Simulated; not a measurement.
# Al3InN4: a trial structure relaxed, part 2 of 2

The task: take a trial cell of Al3InN4 to zero force and stress.

DFT PBE, scalar-relativistic, plane waves, PAW. The steps go on from the part before.

**4. Coarse relaxation**

The input, input.yaml:

```yaml
crystal:
  lattice:
    - [3.42366923, 0.0, 0.0]
    - [0.0, 3.42366923, 0.0]
    - [0.0, 0.0, 9.68359892]
  atoms:
    - { symbol: Al, position: [0.5, 0.5, 0.25] }
    - { symbol: Al, position: [0.0, 0.0, 0.5] }
    - { symbol: Al, position: [0.5, 0.5, 0.75] }
    - { symbol: In, position: [0.0, 0.0, 0.0] }
    - { symbol: "N", position: [0.0, 0.0, 0.25] }
    - { symbol: "N", position: [0.5, 0.5, 0.5] }
    - { symbol: "N", position: [0.0, 0.0, 0.75] }
    - { symbol: "N", position: [0.5, 0.5, 0.0] }
basis:
  ecutwfc: 420
kpoints:
  mp_grid: { grid: [6, 6, 2] }
hamiltonian:
  xc: pbe
scf:
  occupations: { method: gaussian, width: 0.1 }
  lower_state_search: "off"
output:
  forces: true
  stress: true
  eigenvalues: true
relax:
  adjacent_minimum: "off"
  f_tol: 0.04
  max_steps: 70
  cell: { stress_tol: 0.4 }
```

Launch:

```sh
> dft run input.yaml --threads 1 --pin off --max-ram 2560MiB --backend cpu --events-out ev --progress --plain --runs-dir out
```

What it wrote:

```text
Warning: RAYON_NUM_THREADS=1 ignored (pool sized by the plan → 1); use --threads N
Engine: dft, x86_64-unknown-linux-gnu
Pseudopotentials: kind: paw
Pseudopotential: Al, paw, valence charge 3, recommended cutoff 420 eV (normal), Al.paw
Pseudopotential: In, paw, valence charge 13, recommended cutoff 420 eV (normal), In.paw
Pseudopotential: N, paw, valence charge 5, recommended cutoff 420 eV (normal), N.paw
Functional definition: PBE
  parameter kappa = 0.804
  parameter beta = 0.06672455060314922
  exchange = pbe_x(kappa = kappa, mu = beta*pi^2/3)
  correlation = pbe_c(beta = beta)
Crystal: 8 atoms, lattice volume = 113.506 Å³
Basis set: ecut = 420 eV, 2213 PW (Γ), exchange–correlation on 48×48×144 points (8 copies of the dense FFT grid, shifted against one another)
Bands: 29, of which v1, the nominal top of the filled ones, is band 21 counted from 1 (20 counted from 0)
Symmetry: 16 space group operations
Space group: P4/mmm (ITA 123), of the structure as read, at distance tolerance 4.8e-5 Å
k-points: 20 of 72
Non-local potential: Al, projectors of the file, l = 0: 2, l = 1: 2, l = 2: 1
Non-local potential: In, projectors of the file, l = 0: 2, l = 1: 2, l = 2: 2, l = 3: 2
Non-local potential: N, projectors of the file, l = 0: 2, l = 1: 2, l = 2: 1
PAW form: soft (Blöchl's): semilocal exchange-correlation on the pseudo side does not see the compensation charge
PAW one-centre angular grid: Al, 110 points (default); XC on 64 Gauss nodes
PAW one-centre angular grid: In, 590 points (default); XC on 64 Gauss nodes
PAW one-centre angular grid: N, 110 points (default); XC on 64 Gauss nodes
Initial density: superposition of atomic densities (neutral atoms: chi_scale 0, normalization atom), corrected by the library's trained network
Initial wavefunctions: pseudopotential atomic-orbital guess
Functional: x = pbe(κ = 0.804, μ = 0.2195149727645171), c = pbe(β = 0.06672455060314922)
SCF iter   1: F=—  HF=-8745.406705 eV  |F-HF|=—  |Δ(HF+E_count)|=         —  Δρ=1.69e-3  dr2=3.35e-3  ethr=1.77e-3  ⟨swp⟩=8.0  Hψ=2804  notcnv=0  defer=2
preconditioner: auto → Resta (q_TF=auto, 2.312 Å⁻¹)  ε∞=4.8  [insulator: Δε(μ)=0.286 eV  Ē_g=11.632 eV  σ=0.100 eV  W_gap=0.78  n_scr=26 (ndim 8)  ℏωp=22.6 eV  f_vac=0.000  D(μ)=0.60/eV (n_scr^D=2)  ε∞_Penn≈4.8]
SCF iter   2: F=—  HF=-8745.406343 eV  |F-HF|=—  |Δ(HF+E_count)|=   3.62e-4  Δρ=8.45e-4  dr2=9.10e-4  ethr=7.98e-6  ⟨swp⟩=2.4  Hψ=1040  notcnv=0  defer=2
SCF iter   3: F=—  HF=-8745.406428 eV  |F-HF|=—  |Δ(HF+E_count)|=   8.50e-5  Δρ=1.73e-4  dr2=3.29e-5  ethr=2.17e-6  ⟨swp⟩=2.0  Hψ=747  notcnv=0  defer=2
SCF iter   4: F=—  HF=-8745.406507 eV  |F-HF|=—  |Δ(HF+E_count)|=   7.91e-5  Δρ=5.51e-5  dr2=4.58e-6  ethr=7.82e-8  ⟨swp⟩=2.6  Hψ=927  notcnv=0  defer=2
SCF iter   5: F=—  HF=-8745.406508 eV  |F-HF|=—  |Δ(HF+E_count)|=   3.79e-7  Δρ=1.13e-5  dr2=1.81e-7  ethr=1.09e-8  ⟨swp⟩=2.5  Hψ=796  notcnv=0  defer=2
SCF iter   6: F=-8745.406508 eV  HF=-8745.406508 eV  |F-HF|=2.05e-9  |Δ(HF+E_count)|=   1.66e-8  Δρ=2.19e-6  dr2=6.79e-9  ethr=2.38e-10  ⟨swp⟩=8.8  Hψ=2304  notcnv=0
SCF 1 converged in 6 iterations: F = -8745.406508 eV  dr2 = 6.79e-9
relax step   1: F+E_penalty+E_count = -8745.40650787 eV  Δ(F+E_penalty+E_count) = +0.000e0 eV  max|allowed force component| = 8.508e-1 eV/Å  Δτ_max = 0.0000 Å  P = -35.402 GPa  Ω = 113.506 Å³  (6 SCF iters, dr2 threshold 1.00e-7 eV, accepted)
Crystal: 8 atoms, lattice volume = 97.714 Å³
Basis set: ecut = 420 eV, 1959 PW (Γ), exchange–correlation on 48×48×144 points (8 copies of the dense FFT grid, shifted against one another)
Initial density: handed on by an earlier stage of this run
Initial wavefunctions: those handed on with the density
iter 1 solved again at ethr=1.24e-3 eV; its pass at ethr=3.10e-3 eV (dr2=5.22e-1 eV) is discarded
SCF iter   1: F=—  HF=-8748.944331 eV  |F-HF|=—  |Δ(HF+E_count)|=         —  Δρ=2.02e-2  dr2=5.18e-1  ethr=1.24e-3  ⟨swp⟩=1.1  Hψ=3134  notcnv=0
preconditioner: auto → Resta (q_TF=auto, 2.370 Å⁻¹)  ε∞=4.6  [insulator: Δε(μ)=1.011 eV  Ē_g=12.882 eV  σ=0.100 eV  W_gap=1.00  n_scr=26 (ndim 8)  ℏωp=24.3 eV  f_vac=0.000  D(μ)=0.00/eV (n_scr^D=0)  ε∞_Penn≈4.6]
SCF iter   2: F=—  HF=-8748.833011 eV  |F-HF|=—  |Δ(HF+E_count)|=   1.11e-1  Δρ=7.59e-3  dr2=8.68e-2  ethr=1.23e-3  ⟨swp⟩=2.8  Hψ=950  notcnv=0
SCF iter   3: F=—  HF=-8748.814085 eV  |F-HF|=—  |Δ(HF+E_count)|=   1.89e-2  Δρ=1.96e-3  dr2=3.70e-3  ethr=2.07e-4  ⟨swp⟩=2.1  Hψ=868  notcnv=0  defer=3
SCF iter   4: F=—  HF=-8748.813726 eV  |F-HF|=—  |Δ(HF+E_count)|=   3.59e-4  Δρ=2.01e-4  dr2=2.98e-5  ethr=8.80e-6  ⟨swp⟩=2.4  Hψ=861  notcnv=0  defer=3
SCF iter   5: F=—  HF=-8748.813662 eV  |F-HF|=—  |Δ(HF+E_count)|=   6.42e-5  Δρ=5.41e-5  dr2=2.37e-6  ethr=7.10e-8  ⟨swp⟩=2.4  Hψ=930  notcnv=0  defer=3
SCF iter   6: F=-8748.813662 eV  HF=-8748.813662 eV  |F-HF|=1.05e-8  |Δ(HF+E_count)|=   2.08e-7  Δρ=8.21e-6  dr2=6.60e-8  ethr=1.90e-9  ⟨swp⟩=8.2  Hψ=2681  notcnv=0
SCF 2 converged in 6 iterations: F = -8748.813662 eV  dr2 = 6.60e-8
relax step   2: F+E_penalty+E_count = -8748.81366211 eV  Δ(F+E_penalty+E_count) = -3.407e0 eV  max|allowed force component| = 1.035e0 eV/Å  Δτ_max = 0.0391 Å  P = -29.735 GPa  Ω = 97.714 Å³  energy of the carried Pulay correction = +3.595e-2 eV  (6 SCF iters, dr2 threshold 8.00e-7 eV, accepted)
Crystal: 8 atoms, lattice volume = 83.900 Å³
Basis set: ecut = 420 eV, 1653 PW (Γ), exchange–correlation on 48×48×144 points (8 copies of the dense FFT grid, shifted against one another)
iter 1 solved again at ethr=1.36e-3 eV; its pass at ethr=3.10e-3 eV (dr2=5.71e-1 eV) is discarded
SCF iter   1: F=—  HF=-8751.198916 eV  |F-HF|=—  |Δ(HF+E_count)|=         —  Δρ=2.45e-2  dr2=5.67e-1  ethr=1.36e-3  ⟨swp⟩=1.1  Hψ=3276  notcnv=0
preconditioner: auto → Resta (q_TF=auto, 2.431 Å⁻¹)  ε∞=4.4  [insulator: Δε(μ)=2.126 eV  Ē_g=14.165 eV  σ=0.100 eV  W_gap=1.00  n_scr=18 (ndim 8)  ℏωp=26.3 eV  f_vac=0.000  D(μ)=0.00/eV (n_scr^D=0)  ε∞_Penn≈4.4]
SCF iter   2: F=—  HF=-8751.058097 eV  |F-HF|=—  |Δ(HF+E_count)|=   1.41e-1  Δρ=9.14e-3  dr2=8.70e-2  ethr=1.35e-3  ⟨swp⟩=2.8  Hψ=990  notcnv=0
SCF iter   3: F=—  HF=-8751.035339 eV  |F-HF|=—  |Δ(HF+E_count)|=   2.28e-2  Δρ=2.31e-3  dr2=3.42e-3  ethr=2.07e-4  ⟨swp⟩=2.0  Hψ=901  notcnv=0
SCF iter   4: F=—  HF=-8751.035087 eV  |F-HF|=—  |Δ(HF+E_count)|=   2.52e-4  Δρ=3.08e-4  dr2=7.77e-5  ethr=8.14e-6  ⟨swp⟩=2.1  Hψ=906  notcnv=0
SCF iter   5: F=—  HF=-8751.034995 eV  |F-HF|=—  |Δ(HF+E_count)|=   9.26e-5  Δρ=7.71e-5  dr2=3.75e-6  ethr=1.85e-7  ⟨swp⟩=2.0  Hψ=809  notcnv=0
SCF iter   6: F=-8751.034995 eV  HF=-8751.034995 eV  |F-HF|=5.66e-8  |Δ(HF+E_count)|=   6.58e-7  Δρ=1.66e-5  dr2=1.88e-7  ethr=1.90e-9  ⟨swp⟩=8.0  Hψ=2610  notcnv=0
SCF 3 converged in 6 iterations: F = -8751.034995 eV  dr2 = 1.88e-7
relax step   3: F+E_penalty+E_count = -8751.03499529 eV  Δ(F+E_penalty+E_count) = -2.221e0 eV  max|allowed force component| = 7.854e-1 eV/Å  Δτ_max = 0.0762 Å  P = -13.149 GPa  Ω = 83.900 Å³  energy of the carried Pulay correction = +7.214e-2 eV  (6 SCF iters, dr2 threshold 8.00e-7 eV, accepted)
[... 11 lines left out ...]
relax step   4: F+E_penalty+E_count = -8751.01998881 eV  Δ(F+E_penalty+E_count) = +1.501e-2 eV  max|allowed force component| = 1.692e0 eV/Å  Δτ_max = 0.1950 Å  P = +16.520 GPa  Ω = 74.602 Å³  energy of the carried Pulay correction = +9.949e-2 eV  (6 SCF iters, dr2 threshold 8.00e-7 eV, rejected (line search))
[... 13 lines left out ...]
relax step   5: F+E_penalty+E_count = -8751.39940054 eV  Δ(F+E_penalty+E_count) = -3.644e-1 eV  max|allowed force component| = 3.845e-1 eV/Å  Δτ_max = 0.0661 Å  P = -2.433 GPa  Ω = 79.320 Å³  energy of the carried Pulay correction = +8.528e-2 eV  (8 SCF iters, accepted)
[... 11 lines left out ...]
relax step   6: F+E_penalty+E_count = -8751.42615779 eV  Δ(F+E_penalty+E_count) = -2.676e-2 eV  max|allowed force component| = 5.879e-2 eV/Å  Δτ_max = 0.0415 Å  P = -0.165 GPa  Ω = 78.721 Å³  energy of the carried Pulay correction = +8.705e-2 eV  (6 SCF iters, dr2 threshold 8.00e-7 eV, accepted)
[... 12 lines left out ...]
relax step   7: F+E_penalty+E_count = -8751.42654139 eV  Δ(F+E_penalty+E_count) = -3.836e-4 eV  max|allowed force component| = 2.946e-2 eV/Å  Δτ_max = 0.0032 Å  P = -0.043 GPa  Ω = 78.667 Å³  energy of the carried Pulay correction = +8.721e-2 eV  (6 SCF iters, dr2 threshold 2.16e-7 eV, accepted)
[... 12 lines left out ...]
relax step   8: F+E_penalty+E_count = -8751.40328305 eV  Δ(F+E_penalty+E_count) = +2.326e-2 eV  max|allowed force component| = 2.550e-2 eV/Å  Δτ_max = 0.0000 Å  P = -0.488 GPa  Ω = 78.667 Å³  stress off target by 4.89e-1 GPa  SCF on the basis re-selected at this cell (its energy is not comparable with the rows above)  (6 SCF iters)
[... 13 lines left out ...]
relax step   9: F+E_penalty+E_count = -8751.40420851 eV  Δ(F+E_penalty+E_count) = -9.255e-4 eV  max|allowed force component| = 3.501e-4 eV/Å  Δτ_max = 0.0016 Å  P = +0.014 GPa  Ω = 78.482 Å³  energy of the carried Pulay correction = +6.233e-4 eV  (6 SCF iters, dr2 threshold 5.98e-7 eV, accepted)
iter 1 solved again at ethr=1.51e-8 eV; its pass at ethr=3.10e-3 eV (dr2=6.33e-6 eV) is discarded
SCF iter   1: F=—  HF=-8751.403990 eV  |F-HF|=—  |Δ(HF+E_count)|=         —  Δρ=1.54e-5  dr2=6.14e-8  ethr=1.51e-8  ⟨swp⟩=3.4  Hψ=4599  notcnv=0
preconditioner: auto → Resta (q_TF=auto, 2.458 Å⁻¹)  ε∞=4.4  [insulator: Δε(μ)=2.108 eV  Ē_g=14.656 eV  σ=0.100 eV  W_gap=1.00  n_scr=18 (ndim 8)  ℏωp=27.2 eV  f_vac=0.000  D(μ)=0.00/eV (n_scr^D=0)  ε∞_Penn≈4.4]
SCF iter   2: F=—  HF=-8751.403697 eV  |F-HF|=—  |Δ(HF+E_count)|=   2.94e-4  Δρ=7.69e-6  dr2=1.31e-8  ethr=1.46e-10  ⟨swp⟩=3.0  Hψ=1079  notcnv=0
iter 3 did not close the SCF: its close was put off for the readings that it lacked (scf_convergence_deferred on its scf_iter line)
SCF iter   3: F=-8751.403697 eV  HF=-8751.403697 eV  |F-HF|=5.66e-9  |Δ(HF+E_count)|=   9.71e-9  Δρ=4.63e-6  dr2=4.20e-9  ethr=3.12e-11  ⟨swp⟩=1.2  Hψ=588  notcnv=0
iter 4 did not close the SCF: its close was put off for the readings that it lacked (scf_convergence_deferred on its scf_iter line)
SCF iter   4: F=-8751.403697 eV  HF=-8751.403697 eV  |F-HF|=1.82e-12  |Δ(HF+E_count)|=   6.52e-9  Δρ=4.47e-7  dr2=8.28e-11  ethr=9.99e-12  ⟨swp⟩=2.0  Hψ=859  notcnv=0
iter 5 did not close the SCF: its close was put off for the readings that it lacked (scf_convergence_deferred on its scf_iter line)
SCF iter   5: F=-8751.403697 eV  HF=-8751.403697 eV  |F-HF|=1.82e-12  |Δ(HF+E_count)|=  2.36e-11  Δρ=1.05e-7  dr2=9.65e-12  ethr=1.00e-12  ⟨swp⟩=1.0  Hψ=580  notcnv=0
iter 6 did not close the SCF: its close was put off for the readings that it lacked (scf_convergence_deferred on its scf_iter line)
SCF iter   6: F=-8751.403697 eV  HF=-8751.403697 eV  |F-HF|=0.00e0  |Δ(HF+E_count)|=  1.82e-12  Δρ=3.29e-8  dr2=6.71e-13  ethr=1.00e-12  ⟨swp⟩=1.0  Hψ=580  notcnv=0
SCF iter   7: F=-8751.403697 eV  HF=-8751.403697 eV  |F-HF|=1.82e-12  |Δ(HF+E_count)|=    0.00e0  Δρ=1.39e-8  dr2=8.34e-14  ethr=1.00e-12  ⟨swp⟩=1.4  Hψ=1338  notcnv=0
SCF 10 converged in 7 iterations: F = -8751.403697 eV  dr2 = 8.34e-14
relax step  10: F+E_penalty+E_count = -8751.40369665 eV  Δ(F+E_penalty+E_count) = +5.119e-4 eV  max|allowed force component| = 4.111e-4 eV/Å  Δτ_max = 0.0000 Å  P = +0.004 GPa  Ω = 78.482 Å³  stress off target by 2.96e-2 GPa  SCF on the basis re-selected at this cell (its energy is not comparable with the rows above)  (7 SCF iters)
basis re-selected at this cell: Δ(F+E_penalty+E_count) = +5.119e-4 eV, ΔP = -0.009 GPa vs the last step (what re-selecting the basis moved, of the pressure what is left beyond the Pulay correction that the steps carried, after the strain that the cell walked since its last selection, with what the two solves' SCF thresholds leave and, on support functions, any second-order correction that the steps lacked; it is no measure of the basis error at this ecutwfc). This SCF's stress stands 2.96e-2 GPa from its target on what of the cell is left free (relax.cell.stress_tol is 4.00e-1 GPa) and its largest allowed force component is 4.11e-4 eV/Å (relax.f_tol is 4.00e-2 eV/Å): within both
SCF converged after 7 iterations
Free energy (F): -8751.403697 eV
Harris-Foulkes:  -8751.403697 eV  (|F-HF|=1.82e-12)
Internal energy: -8751.403697 eV  (E = F + TS)
E sigma→0 (E₀):  -8751.403697 eV
Fermi energy:    12.907522 eV
--- Per-component energies (eV) ---
  E_band       = 146.781578
  E_kinetic    = 854.540065
  E_local      = -2167.744943  (includes V_loc(G=0)·N_el)
  E_nonlocal   = 578.804494
  E_hartree    = 889.890033
  E_xc         = -581.262901
  E_vxc        = -501.112084  (∫ρ·V_xc dr)
  E_paw        = -6070.317860  (= ΣΔE_a)
  E_vpaw       = -397.486424  (= ΣTr[D̂ρ^β])
  E_aug_tail   = 0.000409  (compensation charges beyond the density's cutoff)
  E_ewald      = -2255.312994
  E_smearing   = -0.000000  (= −TS)
  E_closure    = 0.000000  (closes the sum)
  Σ components = -8751.403697   (vs F -8751.403697, Δ=0.00e0)
--- Forces (eV/Å), atoms counted from 1 ---
  atom   1  Al     0.00000000     0.00000000    -0.00041112
  atom   2  Al     0.00000000     0.00000000     0.00000000
  atom   3  Al     0.00000000     0.00000000     0.00041112
  atom   4  In     0.00000000     0.00000000     0.00000000
  atom   5  N     -0.00000000     0.00000000    -0.00020702
  atom   6  N      0.00000000     0.00000000     0.00000000
  atom   7  N      0.00000000     0.00000000     0.00020702
  atom   8  N      0.00000000     0.00000000     0.00000000
  max |Σ_I F_I| component: 9.86e-32 eV/Å
--- Stress (GPa, compression-positive) ---
        0.021098       0.000000       0.000000
        0.000000       0.021098       0.000000
        0.000000       0.000000      -0.029571
  P = ⅓ Tr σ = 0.0042 GPa (0.042 kbar)
--- Band table (eV; the first three rows and the last of 20) ---
  k-point 0: bands = ["-5.4127", "-4.7963", "-3.8452", "-2.8078", "-2.5344", "-1.8769", "-1.8769", "-1.7898", "-0.2887", "4.6370", "7.2330", "7.7502", "8.4261", "8.4261", "9.3713", "9.3713", "9.6345", "9.6345", "10.7192", "10.9970", "10.9970", "13.9848", "14.2183", "16.6201", "16.8041", "17.3757", "18.2279", "20.4636", "20.5357"]
  k-point 1: bands = ["-5.1275", "-5.1242", "-4.0587", "-2.5344", "-2.2235", "-1.8769", "-1.8769", "-1.7897", "-0.7466", "5.3406", "5.9756", "8.6083", "8.6083", "8.8689", "8.8689", "9.3449", "9.5196", "10.0854", "10.0854", "10.8654", "10.8654", "14.5527", "15.3458", "15.3487", "16.4622", "16.6351", "18.1189", "20.9167", "21.1777"]
  k-point 2: bands = ["-5.0736", "-4.4920", "-3.6017", "-2.7235", "-2.4423", "-1.9822", "-1.9618", "-1.8676", "-0.4093", "5.0317", "6.4056", "6.4311", "7.1451", "8.6967", "9.4070", "9.4554", "9.7599", "9.8378", "9.8564", "10.4245", "10.9926", "15.1569", "15.3858", "17.0581", "17.5608", "18.2356", "19.2541", "19.7766", "20.2071"]
  k-point 19: bands = ["-4.8468", "-2.7323", "-2.1669", "-2.1669", "-1.9391", "-1.8503", "-1.4485", "-0.8640", "1.9636", "4.8010", "4.8010", "5.1539", "5.1539", "7.2215", "7.2215", "7.4872", "7.8388", "8.0800", "8.2342", "8.2567", "8.2567", "14.8020", "15.0903", "15.6860", "16.8395", "18.0909", "18.0909", "19.0370", "19.0370"]
--- Relaxed structure (8 steps of the walk, 7 accepted, 2 SCFs on fresh bases) ---
  F+E_penalty+E_count = -8751.40369665 eV   max|allowed force component| = 4.111e-4 eV/Å   (the final SCF, on the basis selected at the relaxed cell)
  cell:  # Å, volume = 78.4822 Å³
    - [3.032056486560332, 5.958041790717495e-35, 0.0]
    - [5.958041790717495e-35, 3.032056486560332, 0.0]
    - [0.0, 0.0, 8.536823836333932]
  atoms:
    - { symbol: Al, position: [0.5, 0.5, 0.268666649268739] }
    - { symbol: Al, position: [3.1316354628832195e-35, 2.112892575830553e-35, 0.5] }
    - { symbol: Al, position: [0.5, 0.5, 0.731333350731261] }
    - { symbol: In, position: [-1.3672965578160118e-34, -7.107638266200115e-36, 8.957018409725748e-20] }
    - { symbol: N, position: [-2.817579223666107e-34, 3.4948069803555056e-36, 0.27042774680006104] }
    - { symbol: N, position: [0.5, 0.5, 0.5] }
    - { symbol: N, position: [-2.5352135834210507e-34, -5.275858127079971e-35, 0.7295722531999391] }
    - { symbol: N, position: [0.5, 0.5, 8.957018409725748e-20] }
```

It took 42 s on 1 thread of Intel Xeon Platinum 8259CL at 2.50GHz (Skylake/Cascade Lake), shared host; peak memory 0.45 GiB.

The steps of the relaxation:

```csv
step,E - E(step 1) (eV/cell),largest force component (eV/Å),pressure (GPa),volume (Å³)
1,0.0000,0.8508,-35.40,113.51
2,-3.4072,1.0346,-29.74,97.71
3,-5.6285,0.7854,-13.15,83.90
4,-5.6135,1.6917,16.52,74.60
5,-5.9929,0.3845,-2.43,79.32
6,-6.0197,0.0588,-0.17,78.72
7,-6.0200,0.0295,-0.04,78.67
8,-5.9968,0.0255,-0.49,78.67
9,-5.9977,0.0003,0.01,78.48
10,-5.9972,0.0004,0.00,78.48
```

Step 1 is the start. Steps 8, 10 each repeat the geometry before them on a plane-wave basis chosen anew, so the energy can jump there without any move. Step 4 was tried and not accepted.

|  | before | after | change |
| --- | --- | --- | --- |
| a (Å) | 3.424 | 3.032 | -11.4 % |
| b (Å) | 3.424 | 3.032 | -11.4 % |
| c (Å) | 9.684 | 8.537 | -11.8 % |
| volume (Å³/atom) | 14.19 | 9.81 | -30.9 % |
| shortest distance (Å) | 2.421 | 1.960 | -19.0 % |
| space group (0.01 Å) | P4/mmm | P4/mmm | same |

Forces and stress were held to the start's 16 operations: a distortion of lower symmetry was not tested.

**5. Full relaxation**

The end of the coarse run is made exact in the group found at a tolerance of 0.06 Å and reduced to its primitive cell.

The input, input.yaml:

```yaml
crystal:
  lattice:
    - [3.0320564866, 0.0, 0.0]
    - [0.0, 3.0320564866, 0.0]
    - [0.0, 0.0, 8.5368238363]
  atoms:
    - { symbol: Al, position: [0.5, 0.5, 0.2686666493] }
    - { symbol: Al, position: [0.0, 0.0, 0.5] }
    - { symbol: Al, position: [0.5, 0.5, 0.7313333507] }
    - { symbol: In, position: [0.0, 0.0, 0.0] }
    - { symbol: "N", position: [0.0, 0.0, 0.2704277468] }
    - { symbol: "N", position: [0.5, 0.5, 0.5] }
    - { symbol: "N", position: [0.0, 0.0, 0.7295722532] }
    - { symbol: "N", position: [0.5, 0.5, 0.0] }
basis:
  ecutwfc: 420
kpoints:
  mp_grid: { grid: [10, 10, 4] }
hamiltonian:
  xc: pbe
scf:
  occupations: { method: gaussian, width: 0.02 }
output:
  forces: true
  stress: true
  eigenvalues: true
relax:
  adjacent_minimum: "off"
  f_tol: 0.01
  max_steps: 80
  cell: { stress_tol: 0.05 }
```

Launch:

```sh
> dft run input.yaml --threads 1 --pin off --max-ram 2560MiB --backend cpu --events-out ev --progress --plain --runs-dir out
```

What it wrote (excerpt; [...] marks lines left out):

```text
Warning: RAYON_NUM_THREADS=1 ignored (pool sized by the plan → 1); use --threads N
[...]
[... 5 set-up lines as earlier in the session ...]
[...]
Crystal: 8 atoms, lattice volume = 78.482 Å³
Basis set: ecut = 420 eV, 1517 PW (Γ), exchange–correlation on 48×48×120 points (8 copies of the dense FFT grid, shifted against one another)
Bands: 29, of which v1, the nominal top of the filled ones, is band 21 counted from 1 (20 counted from 0)
[... 1 set-up line as earlier in the session ...]
Space group: P4/mmm (ITA 123), of the structure as read, at distance tolerance 4.3e-5 Å
k-points: 63 of 400
[...]
--- Band table (eV; the first three rows and the last of 63) ---
[...]
--- Relaxed structure (2 steps of the walk, 2 accepted, 1 SCFs on fresh bases) ---
  F+E_penalty+E_count = -8751.41228616 eV   max|allowed force component| = 1.182e-3 eV/Å   (the final SCF, on the basis selected at the relaxed cell)
  cell:  # Å, volume = 78.4896 Å³
    - [3.032099732862153, 2.6638975234834856e-37, 0.0]
    - [2.6638975234834856e-37, 3.032099732862153, 0.0]
    - [0.0, 0.0, 8.53739143804357]
  atoms:
    - { symbol: Al, position: [0.5, 0.5, 0.26867444990762657] }
    - { symbol: Al, position: [-9.69222008245326e-40, 1.5340917079055395e-92, 0.5000000000000001] }
    - { symbol: Al, position: [0.5, 0.5, 0.7313255500923735] }
    - { symbol: In, position: [-9.69222008245326e-40, 1.5340917079055395e-92, 0.0] }
    - { symbol: N, position: [-9.69222008245326e-40, 1.5340917079055395e-92, 0.2704336083976417] }
    - { symbol: N, position: [0.5, 0.5, 0.5000000000000001] }
    - { symbol: N, position: [-9.69222008245326e-40, 1.5340917079055395e-92, 0.7295663916023584] }
    - { symbol: N, position: [0.5, 0.5, 0.0] }
```

Wall time 33 s (1 thread of Intel Xeon Platinum 8259CL at 2.50GHz (Skylake/Cascade Lake), shared host); peak memory 0.49 GiB.

Relaxation path:

| step | E - E(step 1) (eV/cell) | largest force component (eV/Å) | pressure (GPa) | volume (Å³) |
| --- | --- | --- | --- | --- |
| 1 | 0.0000 | 0.0009 | 0.03 | 78.48 |
| 2 | 0.0000 | 0.0012 | 0.01 | 78.49 |
| 3 | 0.0000 | 0.0012 | 0.01 | 78.49 |

Step 1 is the start. Step 3 repeats the geometry before it on a plane-wave basis chosen anew for that cell, so its energy need not be comparable with the rows above.

|  | before | after | change |
| --- | --- | --- | --- |
| a (Å) | 3.032 | 3.032 | 0.0 % |
| b (Å) | 3.032 | 3.032 | 0.0 % |
| c (Å) | 8.537 | 8.537 | 0.0 % |
| volume (Å³/atom) | 9.81 | 9.81 | 0.0 % |
| shortest distance (Å) | 1.960 | 1.960 | 0.0 % |
| space group (0.01 Å) | P4/mmm | P4/mmm | same |

The run keeps the 16 symmetry operations of the start, so it could not have lowered the symmetry.

**6. Outcome**

This closing draws on all 2 parts. Changes of volume or cell count from the first structure of part 1.

| quantity | value |
| --- | --- |
| symmetry at the end (tolerance 0.02 Å) | space group P4/mmm (No. 123) |
| conventional cell | a = 3.032 Å, b = 3.032 Å, c = 8.537 Å, α = 90.00°, β = 90.00°, γ = 90.00° |
| volume | 9.81 Å³/atom |
| energy over the elements (uncorrected; H, N, O, F and Cl as molecules) | -0.63 eV/atom |
| gap on the mesh | 2.11 eV |

What this shows: The space group P4/mmm (No. 123) is kept, and the volume per atom shrinks by 30.9 % from the first guess. It lies below the elements, which doesn't yet make it stable: competing phases were not computed in this session. No finished test with a distortion of lower symmetry is shown, so the end may be a saddle point. Other magnetic orders were not searched.
